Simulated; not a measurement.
# Al2H2Pb6OF18 (AlPb3F9 with H2O): the cost of one run

Computed with an electronic-structure code (DFT PBE+D3(BJ), scalar-relativistic, plane waves, PAW, unless a step's input says otherwise).

3 further runs of the same task are left out: 3 set aside as unsound or not needed.

### Step 1. The system as given

Symmetry: P-1, No. 2, triclinic system. The conventional cell has a = 5.692 Å, b = 5.926 Å, c = 12.764 Å, α = 99.21°, β = 93.87°, γ = 90.54°. Al (site symmetry 1) has 6 F at 1.81 to 1.86 Å as nearest neighbours. H (site symmetry 1) is surrounded by 1 O at 0.99 Å. Around Pb (site symmetry 1) lie 6 F at 2.48 to 2.68 Å and 2 O at 2.64 to 2.67 Å. Pb (site symmetry 1) has 7 F at 2.46 to 2.72 Å as nearest neighbours. Pb (site symmetry 1) is surrounded by 7 F at 2.44 to 2.66 Å. O (site symmetry 1) has 2 H at 0.99 Å as nearest neighbours. F (site symmetry 1) is surrounded by 1 Al at 1.84 Å and 2 Pb at 2.62 to 2.66 Å. Only part of the 16 independent sites is listed.

Coordinates:

```
CELL_PARAMETERS angstrom
5.69242 0.00699 0.00852
-0.06302 5.92558 -0.02194
-0.87871 -2.00544 12.57530
ATOMIC_POSITIONS crystal
Al 0.80361 0.62052 0.30969
Al 0.19639 0.37948 0.69031
H 0.60047 0.33494 0.57138
H 0.39953 0.66506 0.42862
H 0.82994 0.25324 0.51424
H 0.17006 0.74676 0.48576
Pb 0.31554 0.12326 0.36700
Pb 0.68446 0.87674 0.63300
Pb 0.75402 0.05715 0.11967
Pb 0.24598 0.94285 0.88033
Pb 0.27085 0.51136 0.11614
Pb 0.72915 0.48864 0.88386
O 0.66108 0.21427 0.51723
O 0.33892 0.78573 0.48277
F 0.06280 0.76872 0.27176
F 0.93720 0.23128 0.72824
F 0.72805 0.51420 0.16650
F 0.27195 0.48580 0.83350
F 0.87599 0.72019 0.44966
F 0.12401 0.27981 0.55034
F 0.52539 0.49125 0.33915
F 0.47461 0.50875 0.66085
F 0.63662 0.87935 0.29283
F 0.36338 0.12065 0.70717
F 0.96083 0.35599 0.31042
F 0.03917 0.64401 0.68958
F 0.50375 0.23993 0.98846
F 0.49625 0.76007 0.01154
F 0.00375 0.24832 0.99626
F 0.99625 0.75168 0.00374
F 0.34022 0.13586 0.17403
F 0.65978 0.86414 0.82597
```

This cell was relaxed beforehand with the same method: volume 13.25 Å³/atom, gap on the mesh 4.75 eV.

Reference energy of this cell: -88288.8319 eV (32 atoms, 4×4×2 mesh, zero smearing).

### Step 2. Next: 1 of 2 H2O taken out

What is left holds 2 Al, 2 H, 6 Pb, 1 O, 18 F; the cell stays neutral.

The cell holds 2 Al, 2 H, 6 Pb, 1 O, 18 F: a = 5.692 Å, b = 5.926 Å, c = 12.764 Å, α = 99.21°, β = 93.87°, γ = 90.54°.

### Step 3. The cell as left, frozen

input.yaml

```yaml
crystal:
  lattice:
    - [5.6924214447, 0.0069933184, 0.0085219858]
    - [-0.063022386, 5.9255783129, -0.0219404488]
    - [-0.8787107899, -2.0054380996, 12.5753023379]
  atoms:
    - { symbol: Al, position: [0.8036080132, 0.6205232122, 0.3096851854] }
    - { symbol: Al, position: [0.1963919868, 0.3794767878, 0.6903148146] }
    - { symbol: H, position: [0.3995254926, 0.6650568093, 0.4286224472] }
    - { symbol: H, position: [0.1700611798, 0.7467592059, 0.4857566807] }
    - { symbol: Pb, position: [0.3155369871, 0.1232605982, 0.3669979742] }
    - { symbol: Pb, position: [0.6844630129, 0.8767394018, 0.6330020258] }
    - { symbol: Pb, position: [0.7540177149, 0.0571479751, 0.1196695598] }
    - { symbol: Pb, position: [0.2459822851, 0.9428520249, 0.8803304402] }
    - { symbol: Pb, position: [0.2708469478, 0.5113569099, 0.1161424114] }
    - { symbol: Pb, position: [0.7291530522, 0.4886430901, 0.8838575886] }
    - { symbol: O, position: [0.3389179708, 0.7857315877, 0.4827678781] }
    - { symbol: F, position: [0.0627951031, 0.7687172704, 0.2717633786] }
    - { symbol: F, position: [0.9372048969, 0.2312827296, 0.7282366214] }
    - { symbol: F, position: [0.7280465384, 0.5141959555, 0.1664959432] }
    - { symbol: F, position: [0.2719534616, 0.4858040445, 0.8335040568] }
    - { symbol: F, position: [0.8759928274, 0.7201898913, 0.4496597754] }
    - { symbol: F, position: [0.1240071726, 0.2798101087, 0.5503402246] }
    - { symbol: F, position: [0.5253939496, 0.4912527647, 0.3391501378] }
    - { symbol: F, position: [0.4746060504, 0.5087472353, 0.6608498622] }
    - { symbol: F, position: [0.6366179327, 0.879354989, 0.2928290625] }
    - { symbol: F, position: [0.3633820673, 0.120645011, 0.7071709375] }
    - { symbol: F, position: [0.9608299132, 0.3559903795, 0.3104247636] }
    - { symbol: F, position: [0.0391700868, 0.6440096205, 0.6895752364] }
    - { symbol: F, position: [0.5037494278, 0.2399312924, 0.9884603472] }
    - { symbol: F, position: [0.4962505722, 0.7600687076, 0.0115396528] }
    - { symbol: F, position: [0.0037486877, 0.2483239032, 0.9962634346] }
    - { symbol: F, position: [0.9962513123, 0.7516760968, 0.0037365654] }
    - { symbol: F, position: [0.3402238612, 0.1358577941, 0.1740311879] }
    - { symbol: F, position: [0.6597761388, 0.8641422059, 0.8259688121] }
basis:
  ecutwfc: 420
kpoints:
  mp_grid: { grid: [4, 4, 2] }
hamiltonian:
  xc: pbe
  dispersion: d3bj
scf:
  occupations: { method: gaussian, width: 0.02 }
output:
  forces: true
  stress: true
  eigenvalues: true
```

On the command line:

```console
> dft run input.yaml --threads 8 --pin off --max-ram 16384MiB --backend cpu --events-out ev --progress --plain --runs-dir out
```

What time and memory should one allow on 8 threads of Arm Neoverse V2, shared host?

About 15 s, with a peak of 2.7 GiB.
